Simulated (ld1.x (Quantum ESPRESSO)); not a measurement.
# Antimony: generating and testing a PAW potential

Task: generate the file, and judge it by its errors in other configurations, its logarithmic derivatives, its ghosts and its cutoff.

Method: ld1.x (Quantum ESPRESSO) 7.5, PBEsol, scalar-relativistic.

**1. Starting point**

Typed settings, in words:

| Quantity | Value |
| --- | --- |
| element | antimony (Sb, Z = 51) |
| type | PAW |
| frozen core | [Ar] 3d10 |
| valence charge | 23 |
| reference configuration | 4s2 4p6 4d10 5s1.75 5p3.25 |
| partial waves | 4s (bound): rcut 1.25, rcutus 1.40 bohr; 5s (bound): rcut 1.25, rcutus 1.40 bohr; 4p (bound): rcut 1.15, rcutus 1.30 bohr; 5p (bound): rcut 1.15, rcutus 1.30 bohr; 4d (bound): rcut 1.45, rcutus 1.60 bohr; 4d channel at -1.85 Ry: rcut 1.45, rcutus 1.60 bohr |
| local potential | all-electron potential smoothed inside 1.35 bohr (lloc = -2) |
| core correction | Bessel-smoothed model core, default radius (core density twice the valence density) |
| augmentation charge | PSQ, radius 0.95 bohr |

**2. The generation run**

Input file Sb.in:

```
 &input
   title='Sb', zed=51., rel=1, dft='PBESOL', iswitch=3,
   config='[Kr] 4d10 5s1.75 5p3.25',
   nld=3, rlderiv=1.75, eminld=-13.0, emaxld=5.0, deld=0.04
 /
 &inputp
   pseudotype=3, lpaw=.true., tm=.true., lloc=-2, rcloc=1.35,
   nlcc=.true., new_core_ps=.true.,
   which_augfun='PSQ', rmatch_augfun=0.95,
   file_pseudopw='Sb.UPF', file_wfcaegen='ae.wfc', file_wfcncgen='nc.wfc', file_beta='beta', file_chi='chi', file_wfcusgen='us.wfc'
 /
6
4S  1  0   2.00   0.00  1.25  1.40  0.0
5S  2  0   1.75   0.00  1.25  1.40  0.0
4P  2  1   6.00   0.00  1.15  1.30  0.0
5P  3  1   3.25   0.00  1.15  1.30  0.0
4D  3  2  10.00   0.00  1.45  1.60  0.0
4D  3  2   0.00  -1.85  1.45  1.60  0.0
 &test
   configts(1)='4s2 4p6 4d10 5s1.75 5p3.25'
 /
```

Command:

```sh
$ ld1.x < Sb.in > Sb.out
```

What the program wrote to Sb.out (without the banner and most projector matrices):

```text
     Program LD1 v.7.5
     --------------------------- All-electron run ----------------------------

     Sb
     scalar relativistic calculation

     atomic number is 51.00
     dft =PBESOL   lsd =0 sic =0 latt =0  beta=0.20 tr2=1.0E-14
     Exchange-correlation= PBESOL
                           (   1   4  10   8   0   0   0)
     mesh =1243 r(mesh) =  98.80758 a.u. xmin = -7.00 dx = 0.01250
     1 Ry =  13.60569312 eV, c = 137.03599908

     n l     nl                  e(Ry)          e(Ha)          e(eV)
     1 0     1S 1( 2.00)     -2226.3130     -1113.1565    -30290.5313
     2 0     2S 1( 2.00)      -338.8210      -169.4105     -4609.8952
     2 1     2P 1( 6.00)      -304.2276      -152.1138     -4139.2277
     3 0     3S 1( 2.00)       -66.4305       -33.2152      -903.8327
     3 1     3P 1( 6.00)       -55.1558       -27.5779      -750.4331
     4 0     4S 1( 2.00)       -10.9508        -5.4754      -148.9932
     4 1     4P 1( 6.00)        -7.4970        -3.7485      -102.0015
     3 2     3D 1(10.00)       -37.9398       -18.9699      -516.1974
     4 2     4D 1(10.00)        -2.4848        -1.2424       -33.8073
     5 0     5S 1( 1.75)        -0.9615        -0.4807       -13.0818
     5 1     5P 1( 3.25)        -0.3670        -0.1835        -4.9937

     final scf error:  8.9E-15 reached in  25 iterations

     Etot =  -12957.111511 Ry,   -6478.555756 Ha, -176290.482981 eV

     Ekin =   13550.930872 Ry,    6775.465436 Ha,  184369.806973 eV
     Encl =  -31342.542387 Ry,  -15671.271193 Ha, -426437.013409 eV
     Eh   =    5168.979465 Ry,    2584.489732 Ha,   70327.548353 eV
     Exc  =    -334.479461 Ry,    -167.239730 Ha,   -4550.824899 eV

     normalization and overlap integrals

     s(1S/1S) =  1.000000  <r> =   0.0284  <r2> =    0.0011  r(max) =   0.0184
     s(2S/2S) =  1.000000  <r> =   0.1227  <r2> =    0.0177  r(max) =   0.1034
     s(2P/2P) =  1.000000  <r> =   0.1071  <r2> =    0.0140  r(max) =   0.0826
     s(3S/3S) =  1.000000  <r> =   0.3308  <r2> =    0.1251  r(max) =   0.2991
     s(3P/3P) =  1.000000  <r> =   0.3289  <r2> =    0.1255  r(max) =   0.2918
     s(4S/4S) =  1.000000  <r> =   0.7908  <r2> =    0.7074  r(max) =   0.7266
     s(4P/4P) =  1.000000  <r> =   0.8524  <r2> =    0.8296  r(max) =   0.7639
     s(3D/3D) =  1.000000  <r> =   0.3055  <r2> =    0.1107  r(max) =   0.2449
     s(4D/4D) =  1.000000  <r> =   1.0303  <r2> =    1.2550  r(max) =   0.8442
     s(5S/5S) =  1.000000  <r> =   2.2172  <r2> =    5.5978  r(max) =   1.8789
     s(5P/5P) =  1.000000  <r> =   2.8877  <r2> =    9.6988  r(max) =   2.3237

     ------------------------ End of All-electron run ------------------------

     --------------------- Generating PAW atomic setup --------------------

      Generating local potential from pseudized AE potential:
      Matching radius rcloc =   1.3500
      Enforcing V''(0)=0 (lloc=-2)

      Local pseudo, rcloc= 1.341 Estimated cut-off energy=    17.75 Ry

      Computing core charge for nlcc:

       r > 0.51 : true rho core
      Core charge pseudized with two Bessel functions
      Integrated core pseudo-charge :  18.40
      Wfc-us  4S rcutus= 1.409  Estimated cut-off energy=    28.62 Ry
      Wfc-us  5S rcutus= 1.409  Estimated cut-off energy=    58.40 Ry
      Wfc-us  4P rcutus= 1.308  Estimated cut-off energy=    49.87 Ry
      Wfc-us  5P rcutus= 1.308  Estimated cut-off energy=    91.65 Ry
      Wfc-us  4D rcutus= 1.597  Estimated cut-off energy=    47.04 Ry
      Wfc-us  4D rcutus= 1.597  Estimated cut-off energy=    54.71 Ry

     Required augmentation: PSQ   radius:    0.950000

     Q pseudized with Bessel functions
     Expected ecutrho=     418.5577 due to l1=  2   l2=  2

     Estimated PAW energy = -767.224230 Ryd

     The PAW screened D coefficients
     0.42158     2.94962     0.00000     0.00000     0.00000     0.00000
     2.94962     1.14480     0.00000     0.00000     0.00000     0.00000
     0.00000     0.00000    -4.29470    -0.78735     0.00000     0.00000
     0.00000     0.00000    -0.78735    -0.83648     0.00000     0.00000
     0.00000     0.00000     0.00000     0.00000    -2.71894    -1.47400
     0.00000     0.00000     0.00000     0.00000    -1.47400    -0.80165

     The PAW descreened D coefficients (US)
    -4.80893    -3.25352     0.00000     0.00000     0.00000     0.00000
    -3.25352    -3.81480     0.00000     0.00000     0.00000     0.00000
     0.00000     0.00000    -4.43248    -2.63728     0.00000     0.00000
     0.00000     0.00000    -2.63728    -2.21568     0.00000     0.00000
     0.00000     0.00000     0.00000     0.00000     1.65095     0.97816
     0.00000     0.00000     0.00000     0.00000     0.97816     0.57484

     ------------------- End of pseudopotential generation -------------------

     [... the all-electron block is printed once more ...]


     Computing logarithmic derivative in   1.75408
     Computing logarithmic derivative in   1.75408
     Computing the partial wave expansion
     R is outside the sphere for l=    0 j= 0.00
     R is outside the sphere for l=    0 j= 0.00
     R is outside the sphere for l=    1 j= 0.00
     R is outside the sphere for l=    1 j= 0.00
     R is outside the sphere for l=    2 j= 0.00
     R is outside the sphere for l=    2 j= 0.00

     ---------------------- Testing the pseudopotential ----------------------

     Sb
     scalar relativistic calculation

     atomic number is 51.00   valence charge is 23.00
     dft = SLA  PW   PSX  PSC   lsd =0 sic =0 latt =0  beta=0.20 tr2=1.0E-14
     mesh =1243 r(mesh) =  98.80758 xmin = -7.00 dx = 0.01250

     n l     nl             e AE (Ry)        e PS (Ry)    De AE-PS (Ry)
     1 0     4S   1( 2.00)      -10.95080      -10.95053       -0.00026
     2 1     4P   1( 6.00)       -7.49697       -7.49673       -0.00024
     3 2     4D   1(10.00)       -2.48479       -2.48461       -0.00019
     2 0     5S   1( 1.75)       -0.96149       -0.96145       -0.00005
     3 1     5P   1( 3.25)       -0.36703       -0.36700       -0.00003

     eps = 1.2E-15  iter = 12

     Etot =  -12957.111511 Ry,   -6478.555756 Ha, -176290.482981 eV
     Etotps =  -767.224181 Ry,    -383.612091 Ha,  -10438.616767 eV

     Ekin =     623.917288 Ry,     311.958644 Ha,    8488.827160 eV
     Encl =   -1455.226506 Ry,    -727.613253 Ha,  -19799.365259 eV
     Ehrt =     398.565200 Ry,     199.282600 Ha,    5422.755800 eV
     Ecxc =    -334.480164 Ry,    -167.240082 Ha,   -4550.834468 eV
     (Ecc =    -101.470141 Ry,     -50.735070 Ha,   -1380.571598 eV)

     ---------------------- End of pseudopotential test ----------------------
```

Run time: 2.4 s. Hardware: 1 thread of Neoverse-V2, shared host. This counts the later configuration tests of the new file too.

All-electron and pseudo partial waves u(r) = r·R(r), from the program's wave files:

| r (bohr) | 5p AE | 5p PS |
| --- | --- | --- |
| 0.080 | -0.1084 | -0.0290 |
| 0.160 | 0.0915 | -0.1099 |
| 0.240 | 0.1832 | -0.2253 |
| 0.320 | 0.1101 | -0.3511 |
| 0.400 | -0.0314 | -0.4615 |
| 0.480 | -0.1639 | -0.5353 |
| 0.560 | -0.2519 | -0.5597 |
| 0.640 | -0.2878 | -0.5323 |
| 0.720 | -0.2778 | -0.4603 |
| 0.800 | -0.2336 | -0.3577 |
| 0.880 | -0.1666 | -0.2407 |
| 0.960 | -0.0866 | -0.1233 |
| 1.040 | -0.0012 | -0.0148 |
| 1.120 | 0.0845 | 0.0815 |
| 1.200 | 0.1668 | 0.1667 |
| 1.280 | 0.2435 | 0.2435 |
| 1.360 | 0.3135 | 0.3135 |
| 1.440 | 0.3760 | 0.3760 |
| 1.520 | 0.4310 | 0.4310 |
| 1.600 | 0.4785 | 0.4785 |
| 1.680 | 0.5191 | 0.5191 |
| 1.760 | 0.5531 | 0.5531 |
| 1.840 | 0.5810 | 0.5810 |
| 1.920 | 0.6034 | 0.6034 |
| 2.000 | 0.6208 | 0.6208 |
| 2.080 | 0.6335 | 0.6335 |

**3. Configuration tests**

Input file Sb.test.in:

```
 &input
   title='Sb', zed=51., rel=1, dft='PBESOL', iswitch=2,
   config='[Kr] 4d10 5s1.75 5p3.25'
 /
 &test
   file_pseudo='Sb.UPF', nconf=8,
   configts(1)='4s2 4p6 4d10 5s1.75 5p3.25',
   configts(2)='4s2 4p6 4d10 5s2 5p3',
   configts(3)='4s2 4p6 4d10 5s2 5p2',
   configts(4)='4s2 4p6 4d10 5s2 5p1',
   configts(5)='4s1 4p6 4d10 5s2 5p3',
   configts(6)='4s2 4p6 4d10 5s1 5p4',
   configts(7)='4s2 4p6 4d10 5s1 5p3',
   configts(8)='4s2 4p6 4d10 5s2 5p2.5'
 /
```

Command:

```sh
$ ld1.x < Sb.test.in > Sb.test.out
```

Sb.test.out, the pseudopotential blocks:

```text
     ---------------------- Testing the pseudopotential ----------------------

     Sb
     scalar relativistic calculation

     atomic number is 51.00   valence charge is 23.00
     dft =SLA  PW   PSX  PSC   lsd =0 sic =0 latt =0  beta=0.20 tr2=1.0E-14
     mesh =1243 r(mesh) =  98.80758 xmin = -7.00 dx = 0.01250

     n l     nl             e AE (Ry)        e PS (Ry)    De AE-PS (Ry)
     1 0     4S   1( 2.00)      -10.95080      -10.95053       -0.00026
     2 1     4P   1( 6.00)       -7.49697       -7.49673       -0.00024
     3 2     4D   1(10.00)       -2.48479       -2.48461       -0.00019
     2 0     5S   1( 1.75)       -0.96149       -0.96145       -0.00005
     3 1     5P   1( 3.25)       -0.36703       -0.36700       -0.00003

     eps = 1.1E-15  iter = 12

     Etot =  -12957.111511 Ry,   -6478.555756 Ha, -176290.482981 eV
     Etotps =  -767.224182 Ry,    -383.612091 Ha,  -10438.616778 eV

     Ekin =     623.917288 Ry,     311.958644 Ha,    8488.827156 eV
     Encl =   -1455.226506 Ry,    -727.613253 Ha,  -19799.365270 eV
     Ehrt =     398.565200 Ry,     199.282600 Ha,    5422.755804 eV
     Ecxc =    -334.480164 Ry,    -167.240082 Ha,   -4550.834468 eV
     (Ecc =    -101.470141 Ry,     -50.735070 Ha,   -1380.571598 eV)

     ---------------------- End of pseudopotential test ----------------------

     ---------------------- Testing the pseudopotential ----------------------

     Sb
     [...]
     n l     nl             e AE (Ry)        e PS (Ry)    De AE-PS (Ry)
     1 0     4S   1( 2.00)      -10.92327      -10.92056       -0.00271
     2 1     4P   1( 6.00)       -7.46960       -7.46656       -0.00304
     3 2     4D   1(10.00)       -2.45853       -2.45569       -0.00284
     2 0     5S   1( 2.00)       -0.94636       -0.95076        0.00440
     3 1     5P   1( 3.00)       -0.35604       -0.35535       -0.00069

     eps = 4.8E-15  iter = 16

     Etot =  -12957.259598 Ry,   -6478.629799 Ha, -176292.497799 eV
     Etotps =  -767.372913 Ry,    -383.686456 Ha,  -10440.640363 eV
     dEtot_ae =      -0.148086 Ry
     dEtot_ps =      -0.148731 Ry,   Delta E=       0.000644 Ry

     [...]
     ---------------------- End of pseudopotential test ----------------------

     ---------------------- Testing the pseudopotential ----------------------

     Sb
     [...]
     n l     nl             e AE (Ry)        e PS (Ry)    De AE-PS (Ry)
     1 0     4S   1( 2.00)      -11.55149      -11.54659       -0.00490
     2 1     4P   1( 6.00)       -8.09763       -8.09208       -0.00555  !
     3 2     4D   1(10.00)       -3.08460       -3.07938       -0.00521  !
     2 0     5S   1( 2.00)       -1.52208       -1.52972        0.00764  !
     3 1     5P   1( 2.00)       -0.88420       -0.88255       -0.00165

     eps = 8.8E-15  iter = 21

     Etot =  -12956.646314 Ry,   -6478.323157 Ha, -176284.153656 eV
     Etotps =  -766.760608 Ry,    -383.380304 Ha,  -10432.309527 eV
     dEtot_ae =       0.465197 Ry
     dEtot_ps =       0.463574 Ry,   Delta E=       0.001622 Ry

     [...]
     ---------------------- End of pseudopotential test ----------------------

     ---------------------- Testing the pseudopotential ----------------------

     Sb
     [...]
     n l     nl             e AE (Ry)        e PS (Ry)    De AE-PS (Ry)
     1 0     4S   1( 2.00)      -12.28154      -12.27350       -0.00805  !
     2 1     4P   1( 6.00)       -8.82709       -8.81786       -0.00923  !
     3 2     4D   1(10.00)       -3.80979       -3.80111       -0.00869  !
     2 0     5S   1( 2.00)       -2.16863       -2.18150        0.01288  !
     3 1     5P   1( 1.00)       -1.47929       -1.47610       -0.00319

     eps = 9.7E-15  iter = 20

     Etot =  -12955.469481 Ry,   -6477.734741 Ha, -176268.142026 eV
     Etotps =  -765.585849 Ry,    -382.792925 Ha,  -10416.326126 eV
     dEtot_ae =       1.642030 Ry
     dEtot_ps =       1.638333 Ry,   Delta E=       0.003697 Ry

     [...]
     ---------------------- End of pseudopotential test ----------------------

     ---------------------- Testing the pseudopotential ----------------------

     Sb
     [...]
     n l     nl             e AE (Ry)        e PS (Ry)    De AE-PS (Ry)
     1 0     4S   1( 1.00)      -12.22743      -12.22168       -0.00574  !
     2 1     4P   1( 6.00)       -8.73861       -8.73027       -0.00834  !
     3 2     4D   1(10.00)       -3.63746       -3.62823       -0.00923  !
     2 0     5S   1( 2.00)       -1.69625       -1.71602        0.01977  !
     3 1     5P   1( 3.00)       -0.99861       -0.99540       -0.00321

     eps = 2.0E-15  iter = 30

     Etot =  -12945.702672 Ry,   -6472.851336 Ha, -176135.257811 eV
     Etotps =  -755.815178 Ry,    -377.907589 Ha,  -10283.389374 eV
     dEtot_ae =      11.408840 Ry
     dEtot_ps =      11.409004 Ry,   Delta E=      -0.000164 Ry

     [...]
     ---------------------- End of pseudopotential test ----------------------
```

3 tests gave no usable energy difference (4s2 4p6 4d10 5s1 5p4; 4s2 4p6 4d10 5s1 5p3; 4s2 4p6 4d10 5s2 5p2.5); the test run stopped with "negative rho".

The tests as a table, with energies relative to 4s2 4p6 4d10 5s1.75 5p3.25. The frozen-core shift comes from a second all-electron run, not shown, with the core orbitals held at their reference shape; it is that run's ΔE less the relaxed one.

| valence configuration | charge | ΔE all-electron (eV) | error AE − PS (meV) | frozen-core shift (meV) |
| --- | --- | --- | --- | --- |
| 4s2 4p6 4d10 5s2 5p3 | 0 | -2.015 | +8.8 | -0.1 |
| 4s2 4p6 4d10 5s2 5p2 | +1 | 6.329 | +22 | +1.3 |
| 4s2 4p6 4d10 5s2 5p1 | +2 | 22.341 | +50 | +4.0 |
| 4s1 4p6 4d10 5s2 5p3 | +1 | 155.225 | -2.2 | +43 |

**4. Logarithmic derivatives**

Taken from the files of the generation run. The phase is arctan(r·u′/u) with u = r·R, unwrapped, with energies in Ry. A pole is an energy at which the radial function vanishes at the test radius. The pseudo phase is shifted by a multiple of π to meet the all-electron one at the reference energy. Levels narrower than the energy grid can be missing from the poles. The last column is the largest difference on the grid between −1 and +1 Ry.

| channel | radius (bohr) | reference (Ry) | poles AE | poles PS | window around the reference with phases within 0.05 rad (Ry) | largest difference near zero (rad) |
| --- | --- | --- | --- | --- | --- | --- |
| s | 1.75 | -0.96 | -10.83 | -10.83 | the whole range | 0.000 |
| p | 1.75 | -0.37 | -7.26 | -7.26 | the whole range | 0.001 |
| d | 1.75 | -2.48 | -1.79 | -1.79 | the whole range | 0.000 |

Phases (rad) along the scan:

| E (Ry) | p AE | p PS | d AE | d PS |
| --- | --- | --- | --- | --- |
| -13.00 | 1.391 | 1.391 | 1.406 | 1.406 |
| -12.04 | 1.380 | 1.380 | 1.399 | 1.399 |
| -11.08 | 1.366 | 1.366 | 1.390 | 1.390 |
| -10.12 | 1.346 | 1.346 | 1.381 | 1.381 |
| -9.16 | 1.309 | 1.308 | 1.369 | 1.369 |
| -8.20 | 1.167 | 1.166 | 1.354 | 1.354 |
| -7.24 | -1.579 | -1.579 | 1.334 | 1.334 |
| -6.28 | -1.738 | -1.738 | 1.307 | 1.307 |
| -5.32 | -1.788 | -1.788 | 1.265 | 1.265 |
| -4.36 | -1.829 | -1.829 | 1.179 | 1.179 |
| -3.40 | -1.874 | -1.874 | 0.858 | 0.858 |
| -2.44 | -1.935 | -1.935 | -1.237 | -1.236 |
| -1.48 | -2.028 | -2.028 | -1.634 | -1.634 |
| -0.52 | -2.192 | -2.192 | -1.746 | -1.746 |
| 0.44 | -2.541 | -2.541 | -1.826 | -1.826 |
| 1.40 | -3.285 | -3.287 | -1.915 | -1.915 |
| 2.36 | -3.996 | -3.999 | -2.046 | -2.046 |
| 3.32 | -4.321 | -4.324 | -2.296 | -2.295 |
| 4.28 | -4.476 | -4.479 | -2.881 | -2.869 |

**5. Plane-wave convergence, by spherical Bessel functions**

This step uses the generator's waves and projectors in a separate script. Basis: spherical Bessel functions vanishing at 20 bohr, q² up to the cutoff; potential fixed at the reference.

All-electron valence levels (Ry): 4s -10.9508, 5s -0.9615, 4p -7.4970, 5p -0.3670, 4d -2.4848. The lowest levels of each channel (Ry) by cutoff; the last column sums, over occupied levels, occupation times the distance from the level at 400 Ry. A positive value at high cutoff is not a bound level.

| cutoff (Ry) | s #1 | s #2 | p #1 | p #2 | d #1 | f #1 | Σ f·Δε (mRy) |
| --- | --- | --- | --- | --- | --- | --- | --- |
| 8 | -9.8476 | -0.6102 | -4.3253 | -0.1033 | -0.3441 | 0.1102 | 44116.2 |
| 15 | -10.7414 | -0.7891 | -6.5613 | -0.2203 | -1.4353 | 0.1102 | 17306.7 |
| 25 | -10.9372 | -0.8871 | -7.3232 | -0.2875 | -2.3016 | 0.1102 | 3291.2 |
| 40 | -10.9498 | -0.9507 | -7.4841 | -0.3233 | -2.4824 | 0.1102 | 264.6 |
| 60 | -10.9507 | -0.9610 | -7.4957 | -0.3564 | -2.4842 | 0.1102 | 49.2 |
| 80 | -10.9507 | -0.9613 | -7.4967 | -0.3665 | -2.4847 | 0.1102 | 5.4 |
| 90 | -10.9508 | -0.9615 | -7.4969 | -0.3666 | -2.4847 | 0.1102 | 3.7 |
| 120 | -10.9508 | -0.9615 | -7.4969 | -0.3670 | -2.4848 | 0.1102 | 1.1 |
| 140 | -10.9508 | -0.9615 | -7.4970 | -0.3670 | -2.4848 | 0.1102 | 0.5 |
| 180 | -10.9508 | -0.9615 | -7.4970 | -0.3670 | -2.4848 | 0.1102 | 0.3 |
| 400 | -10.9508 | -0.9615 | -7.4970 | -0.3671 | -2.4848 | 0.1102 | 0.0 |

The sum stays within 10 mRy from 80 Ry and within 1 mRy from 140 Ry. The sum leaves out empty levels, which can need more. Ghost test: no level below the all-electron spectrum of its channel (s, p, d, f tested).

**6. Results**

```
                                                quantity                                                 value
               cutoffs for 10 and 1 mRy, occupied levels                                      80 Ry and 140 Ry
                                            bound ghosts                                            none found
                            largest test error (AE − PS)  +50 meV, for 4s2 4p6 4d10 5s2 5p1 (3 tests unsolved)
largest phase difference near zero energy, channels read                                             0.001 rad
         lowest eigenvalue of the overlap (Bessel basis)                                             0.046 (s)
               density cutoff estimated by the generator                                                419 Ry
```

By total energies transferability is fair where solved: the largest error is 50 meV on 22.3 eV, for 4s2 4p6 4d10 5s2 5p1. Freezing the core alone would shift it much less, so the error comes from the pseudisation. The test run broke off, so later configurations gave nothing; the verdict rests on few tests. The potential is hard: the looser tolerance needs 80 Ry. The Bessel-basis test finds no level below the valence levels. Near zero energy the phases of the channels with partial waves agree within 0.001 rad.
